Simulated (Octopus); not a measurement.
# GeClF3 (SMILES [F][Ge]([F])([F])[Cl]), step by step, part 3 of 4

Octopus 16.4. Earlier steps stand in the parts before.

## Step 4: Energy and gradient at PBE (scalar, in the pseudopotentials, hscv_pbe potentials, box margin 4 angstrom, extra states 0, grid spacing 0.15 angstrom, mix field default) (run 3)

geometry.xyz reads:

```xyz
5

F     -1.021200    -0.511660     1.281180
Ge     0.000100    -0.048060     0.005980
F      1.559800    -0.618660     0.361280
F     -0.532700    -0.843860    -1.396520
Cl    -0.006000     2.022240    -0.251920
```

The run is started by

```console
$ OMP_NUM_THREADS=1 octopus > gs.log
```

The program printed:

```text
Version                : 16.4
************************** Calculation Mode **************************
Input: [CalculationMode = gs]
Input: [SpinComponents = unpolarized]
******************************* Space ********************************
Octopus will run in 3 dimension(s).
Octopus will treat the system as periodic in 0 dimension(s).
Input: [AllElectronType = no]
Input: [PseudopotentialSet = hscv_pbe]
Reading Coordinates from geometry.xyz
****************************** Species *******************************
  Species 'F'
    type             : pseudopotential
    file format      : QSO
    valence charge   : 7.0
    atomic number    :   9
    form on file     : semilocal
    orbital origin   : from file
    lmax             : 1
    llocal           : 1
    projectors per l : 1
    total projectors : 1
    application form : kleinman-bylander
    orbitals         :  4
    bound orbitals   :  4
  Species 'Ge'
    type             : pseudopotential
    file format      : QSO
    valence charge   : 14.0
    atomic number    :  32
    form on file     : semilocal
    orbital origin   : from file
    lmax             : 2
    llocal           : 0
    projectors per l : 1
    total projectors : 2
    application form : kleinman-bylander
    orbitals         :  9
    bound orbitals   :  9
** Warning:
**   Eigenstate for l =  2 is not normalized
**   (abs(1 - norm) =     0.036621)
  Species 'Cl'
    type             : pseudopotential
    file format      : QSO
    valence charge   : 7.0
    atomic number    :  17
    form on file     : semilocal
    orbital origin   : from file
    lmax             : 2
    llocal           : 2
    projectors per l : 1
    total projectors : 2
    application form : kleinman-bylander
    orbitals         :  2
    bound orbitals   :  2
***************************** Symmetries *****************************
Symmetry elements : (sigma)
Symmetry group    : Cs
Input: [CurvMethod = curv_affine]
Input: [DerivativesStencil = stencil_star]
Input: [SmearingFunction = semiconducting]
Input: [SymmetrizeDensity = no]
******************************* States *******************************
Total electronic charge  =       42.000
Number of states         =       21
States block-size        =        4
************************** Parallelization ***************************
Info: Octopus will run in *serial*
******************************** Grid ********************************
Simulation Box:
  Type = minimum
  Radius  [A] =   4.000
Main mesh:
  Spacing [A] = ( 0.150, 0.150, 0.150)    volume/point [A^3] =      0.00337
  # inner mesh =     173409
  # total mesh =     232383
  Grid Cutoff [eV] =  1671.245006    Grid Cutoff [Ry] =   122.834253
Input: [StatesPack = yes]
Input: [StatesOrthogonalization = cholesky_serial]
Info: the XCFunctional has been selected to match the pseudopotentials
      used in the calculation.
**************************** Theory Level ****************************
Input: [TheoryLevel = kohn_sham]
Exchange-correlation:
  Exchange
    Perdew, Burke & Ernzerhof (GGA)
  Correlation
    Perdew, Burke & Ernzerhof (GGA)
****************************** Hartree *******************************
Input: [DressedOrbitals = no]
The chosen Poisson solver is 'interpolating scaling functions'
Input: [FilterPotentials = filter_TS]
Info: Pseudopotential for F
  Radii for localized parts:
    local part     =  1.6 A
    non-local part =  0.8 A
    orbitals       =  3.5 A
Info: Pseudopotential for Ge
  Radii for localized parts:
    local part     =  1.5 A
    non-local part =  1.4 A
    orbitals       =  5.9 A
Info: Pseudopotential for Cl
  Radii for localized parts:
    local part     =  1.4 A
    non-local part =  1.2 A
    orbitals       =  4.2 A
Input: [RelativisticCorrection = non_relativistic]
Input: [DFTULevel = dft_u_none]
Input: [MagneticConstrain = 0]
****************** Approximate memory requirements *******************
Mesh
  global  :       1.8 MiB
  local   :       7.1 MiB
  total   :       8.9 MiB
States
  real    :      37.2 MiB (par_kpoints + par_states + par_domains)
  complex :      74.5 MiB (par_kpoints + par_states + par_domains)
Info: Generating external potential
      done.
Input: [InteractionTiming = timing_exact]
Info: Octopus initialization completed.
Info: Starting calculation mode.
Info: Allocating ground state wave-functions
      Block       1 contains       4 states:       1 -       4
      Block       2 contains       4 states:       5 -       8
      Block       3 contains       4 states:       9 -      12
      Block       4 contains       4 states:      13 -      16
      Block       5 contains       4 states:      17 -      20
      Block       6 contains       1 states:      21 -      21
Info: Ground-state allocation done.
Info: Could not find 'restart/gs' directory for restart.
Info: No restart information will be read.
** Warning:
**   Unable to read wavefunctions.
**   Starting from scratch!
**************************** Eigensolver *****************************
Input: [Eigensolver = cg]
Input: [Preconditioner = pre_filter]
Input: [PreconditionerFilterFactor = 0.5000]
Input: [SubspaceDiagonalization = standard]
Input: [MixField = potential] (what to mix during SCF cycles)
Input: [MixingScheme = broyden]
Info: Mixing uses    4 steps and restarts after   20 steps.
Input: [LCAOStart = lcao_states]
Input: [LCAOScaleFactor = 1.000]
Input: [LCAOMaximumOrbitalRadius = 10.58 A]
Info: Double-precision storage for     2 extra orbitals will be allocated.
Info: Unnormalized total charge =     36.998830
Info: Renormalized total charge =     42.000000
Info: Setting up Hamiltonian.
Info: Performing initial LCAO calculation with     23 orbitals.
Info: Getting Hamiltonian matrix elements.
Eigenvalues [eV]
 #st  Spin   Eigenvalue      Occupation
   1   --   -61.664037       2.000000
   2   --   -12.562434       2.000000
   3   --    -7.370499       2.000000
   4   --    -6.462616       2.000000
   5   --    -6.416164       2.000000
   6   --    -3.658945       2.000000
   7   --     5.657227       2.000000
   8   --     5.709827       2.000000
   9   --     6.924005       2.000000
  10   --     7.830447       2.000000
  11   --     8.114676       2.000000
  12   --     8.869041       2.000000
  13   --     9.109450       2.000000
  14   --     9.957962       2.000000
  15   --    11.468733       2.000000
  16   --    12.004855       2.000000
  17   --    12.410006       2.000000
  18   --    13.100454       2.000000
  19   --    13.322991       2.000000
  20   --    13.495871       2.000000
  21   --    17.356832       2.000000
Info: Ground-state restart information will be written to 'restart/gs'.
Info: SCF using real wavefunctions.
Info: Starting SCF iteration.
*********************** SCF CYCLE ITER #    1 ************************
 etot  = -3.54949541E+03 abs_ev   =  8.49E+02 rel_ev   =  1.16E+00
 ediff =        1.30E+02 abs_dens =  6.14E+01 rel_dens =  1.46E+00
Converged eigenvectors: 0
#  State  Eigenvalue [eV]  Occupation    Error
      1      -62.724096    2.000000   ( 8.5E-02)
      2      -48.079163    2.000000   ( 4.9E-02)
      3      -48.059828    2.000000   ( 2.0E-01)
      4      -47.235693    2.000000   ( 2.3E-01)
      5      -26.548317    2.000000   ( 1.6E-01)
      6      -26.449310    2.000000   ( 3.3E-01)
      7      -26.417950    2.000000   ( 2.7E-01)
      8      -26.345983    2.000000   ( 3.1E-01)
  [output of 4 eigenvalues skipped: maximum error = 6.5E-01]
     13       -8.166233    2.000000   ( 2.0E-01)
     14       -2.982277    2.000000   ( 2.7E-01)
     15       -1.310476    2.000000   ( 5.2E-01)
     16       -0.160634    2.000000   ( 2.7E-01)
     17        0.918198    2.000000   ( 9.8E-01)
     18        3.435516    2.000000   ( 3.3E-01)
     19        4.258993    2.000000   ( 6.7E-01)
     20        5.270930    2.000000   ( 6.7E-01)
     21        5.424094    2.000000   ( 1.1E+00)
                                                                     ^
*********************** SCF CYCLE ITER #    2 ************************
 etot  = -7.74588169E+03 abs_ev   =  1.38E+03 rel_ev   =  6.53E-01
 ediff =        1.54E+02 abs_dens =  6.75E+01 rel_dens =  1.61E+00
Converged eigenvectors: 0
#  State  Eigenvalue [eV]  Occupation    Error
      1      -80.302594    2.000000   ( 3.3E-01)
      2      -79.984954    2.000000   ( 2.9E-01)
      3      -79.298757    2.000000   ( 3.3E-01)
      4      -78.471671    2.000000   ( 2.5E-01)
      5      -78.345898    2.000000   ( 7.6E-01)
      6      -62.519097    2.000000   ( 2.4E-01)
      7      -61.296484    2.000000   ( 4.5E-01)
      8      -60.534093    2.000000   ( 6.4E-01)
  [output of 4 eigenvalues skipped: maximum error = 6.9E-01]
     13      -41.200796    2.000000   ( 3.1E-01)
     14      -40.544748    2.000000   ( 5.4E-01)
     15      -40.266949    2.000000   ( 3.4E-01)
     16      -39.959514    2.000000   ( 8.3E-01)
     17      -39.566439    2.000000   ( 2.9E-01)
     18      -34.535837    2.000000   ( 2.1E-01)
     19      -24.152479    2.000000   ( 3.4E-01)
     20      -23.894030    2.000000   ( 4.1E-01)
     21      -22.589171    2.000000   ( 6.5E-01)
                                                                     ^
[eigenvalue tables of the cycles between left out]
*********************** SCF CYCLE ITER #    3 ************************
 etot  = -6.56776943E+03 abs_ev   =  7.38E+02 rel_ev   =  5.35E-01
 ediff =        4.33E+01 abs_dens =  4.80E+00 rel_dens =  1.14E-01
*********************** SCF CYCLE ITER #    4 ************************
 etot  = -5.41652063E+03 abs_ev   =  2.90E+02 rel_ev   =  2.67E-01
 ediff =        4.23E+01 abs_dens =  9.36E+00 rel_dens =  2.23E-01
*********************** SCF CYCLE ITER #    5 ************************
 etot  = -5.33224900E+03 abs_ev   =  4.45E+00 rel_ev   =  4.07E-03
 ediff =        3.10E+00 abs_dens =  2.19E+00 rel_dens =  5.22E-02
*********************** SCF CYCLE ITER #    6 ************************
 etot  = -5.22041786E+03 abs_ev   =  6.79E+00 rel_ev   =  6.17E-03
 ediff =        4.11E+00 abs_dens =  2.06E+00 rel_dens =  4.92E-02
*********************** SCF CYCLE ITER #    7 ************************
 etot  = -4.61290652E+03 abs_ev   =  3.00E+02 rel_ev   =  3.76E-01
 ediff =        2.23E+01 abs_dens =  4.73E+00 rel_dens =  1.13E-01
*********************** SCF CYCLE ITER #    8 ************************
 etot  = -4.52653594E+03 abs_ev   =  5.22E+01 rel_ev   =  6.99E-02
 ediff =        3.17E+00 abs_dens =  7.37E-01 rel_dens =  1.75E-02
*********************** SCF CYCLE ITER #    9 ************************
 etot  = -4.52283072E+03 abs_ev   =  1.51E+01 rel_ev   =  2.07E-02
 ediff =        1.36E-01 abs_dens =  8.30E-01 rel_dens =  1.98E-02
*********************** SCF CYCLE ITER #   10 ************************
 etot  = -4.53027767E+03 abs_ev   =  1.05E+00 rel_ev   =  1.44E-03
 ediff =        2.74E-01 abs_dens =  3.05E-01 rel_dens =  7.27E-03
*********************** SCF CYCLE ITER #   11 ************************
 etot  = -4.72428557E+03 abs_ev   =  9.16E+01 rel_ev   =  1.11E-01
 ediff =        7.13E+00 abs_dens =  1.81E+00 rel_dens =  4.30E-02
*********************** SCF CYCLE ITER #   12 ************************
 etot  = -4.76726353E+03 abs_ev   =  1.02E+01 rel_ev   =  1.22E-02
 ediff =        1.58E+00 abs_dens =  9.15E-01 rel_dens =  2.18E-02
*********************** SCF CYCLE ITER #   13 ************************
 etot  = -4.70547895E+03 abs_ev   =  2.27E+01 rel_ev   =  2.80E-02
 ediff =        2.27E+00 abs_dens =  8.22E-01 rel_dens =  1.96E-02
*********************** SCF CYCLE ITER #   14 ************************
 etot  = -4.71646199E+03 abs_ev   =  3.79E+00 rel_ev   =  4.65E-03
 ediff =        4.04E-01 abs_dens =  1.64E-01 rel_dens =  3.91E-03
*********************** SCF CYCLE ITER #   15 ************************
 etot  = -4.72001320E+03 abs_ev   =  8.09E-01 rel_ev   =  9.94E-04
 ediff =        1.31E-01 abs_dens =  1.33E-01 rel_dens =  3.16E-03
*********************** SCF CYCLE ITER #   16 ************************
 etot  = -4.71801671E+03 abs_ev   =  7.62E-01 rel_ev   =  9.37E-04
 ediff =        7.34E-02 abs_dens =  3.33E-02 rel_dens =  7.94E-04
*********************** SCF CYCLE ITER #   17 ************************
 etot  = -4.71824179E+03 abs_ev   =  2.93E-01 rel_ev   =  3.60E-04
 ediff =        8.27E-03 abs_dens =  1.34E-02 rel_dens =  3.19E-04
*********************** SCF CYCLE ITER #   18 ************************
 etot  = -4.71868791E+03 abs_ev   =  1.81E-01 rel_ev   =  2.23E-04
 ediff =        1.64E-02 abs_dens =  4.98E-03 rel_dens =  1.19E-04
*********************** SCF CYCLE ITER #   19 ************************
 etot  = -4.71863288E+03 abs_ev   =  1.04E-02 rel_ev   =  1.28E-05
 ediff =        2.02E-03 abs_dens =  1.17E-03 rel_dens =  2.79E-05
*********************** SCF CYCLE ITER #   20 ************************
 etot  = -4.71857917E+03 abs_ev   =  1.13E-02 rel_ev   =  1.39E-05
 ediff =        1.97E-03 abs_dens =  7.34E-04 rel_dens =  1.75E-05
*********************** SCF CYCLE ITER #   21 ************************
 etot  = -4.71858100E+03 abs_ev   =  6.28E-04 rel_ev   =  7.72E-07
 ediff =        6.73E-05 abs_dens =  2.45E-04 rel_dens =  5.82E-06
*********************** SCF CYCLE ITER #   22 ************************
 etot  = -4.71857533E+03 abs_ev   =  3.01E-03 rel_ev   =  3.70E-06
 ediff =        2.09E-04 abs_dens =  9.16E-05 rel_dens =  2.18E-06
*********************** SCF CYCLE ITER #   23 ************************
 etot  = -4.71857122E+03 abs_ev   =  2.54E-03 rel_ev   =  3.12E-06
 ediff =        1.51E-04 abs_dens =  7.72E-05 rel_dens =  1.84E-06
*********************** SCF CYCLE ITER #   24 ************************
 etot  = -4.71857111E+03 abs_ev   =  4.71E-04 rel_ev   =  5.80E-07
 ediff =        3.87E-06 abs_dens =  3.61E-05 rel_dens =  8.60E-07
Converged eigenvectors: 0
#  State  Eigenvalue [eV]  Occupation    Error
      1      -32.751302    2.000000   ( 1.6E-06)
      2      -32.696758    2.000000   ( 1.5E-06)
      3      -32.456877    2.000000   ( 1.6E-06)
      4      -31.840870    2.000000   ( 7.9E-07)
      5      -31.678831    2.000000   ( 5.2E-06)
      6      -30.245824    2.000000   ( 8.8E-07)
      7      -28.993976    2.000000   ( 1.1E-06)
      8      -28.943858    2.000000   ( 2.2E-06)
  [output of 4 eigenvalues skipped: maximum error = 7.3E-06]
     13      -12.230663    2.000000   ( 7.9E-07)
     14      -11.251863    2.000000   ( 1.2E-06)
     15      -10.939779    2.000000   ( 9.1E-07)
     16      -10.569471    2.000000   ( 1.4E-06)
     17      -10.447387    2.000000   ( 8.9E-07)
     18      -10.310739    2.000000   ( 1.2E-06)
     19      -10.134057    2.000000   ( 3.5E-07)
     20       -9.195620    2.000000   ( 2.1E-06)
     21       -9.154377    2.000000   ( 2.8E-06)
                                                                     ^
*********************** SCF CYCLE ITER #   25 ************************
 etot  = -4.71857078E+03 abs_ev   =  1.20E-04 rel_ev   =  1.47E-07
 ediff =        1.24E-05 abs_dens =  7.89E-06 rel_dens =  1.88E-07
Converged eigenvectors: 0
#  State  Eigenvalue [eV]  Occupation    Error
      1      -32.751307    2.000000   ( 2.4E-07)
      2      -32.696762    2.000000   ( 2.5E-07)
      3      -32.456879    2.000000   ( 2.7E-07)
      4      -31.840876    2.000000   ( 1.7E-07)
      5      -31.678838    2.000000   ( 8.1E-07)
      6      -30.245816    2.000000   ( 5.6E-07)
      7      -28.993970    2.000000   ( 5.6E-07)
      8      -28.943851    2.000000   ( 5.1E-07)
  [output of 4 eigenvalues skipped: maximum error = 5.6E-07]
     13      -12.230660    2.000000   ( 4.4E-07)
     14      -11.251856    2.000000   ( 5.4E-07)
     15      -10.939772    2.000000   ( 4.6E-07)
     16      -10.569460    2.000000   ( 8.2E-07)
     17      -10.447376    2.000000   ( 3.1E-07)
     18      -10.310735    2.000000   ( 2.2E-07)
     19      -10.134046    2.000000   ( 1.6E-07)
     20       -9.195622    2.000000   ( 1.5E-06)
     21       -9.154379    2.000000   ( 1.3E-06)
                                                                     ^
Info: SCF converged in   25 iterations
** Warning:
**   Some of the states are not fully converged!
Info: Number of matrix-vector products:       9599
Octopus emitted 3 warnings.
```

Wall time 2.4 min (1 thread of Intel Xeon Platinum 8488C (Sapphire Rapids), shared host); peak memory 0.19 GiB.

(Continued in part 4 of 4.)
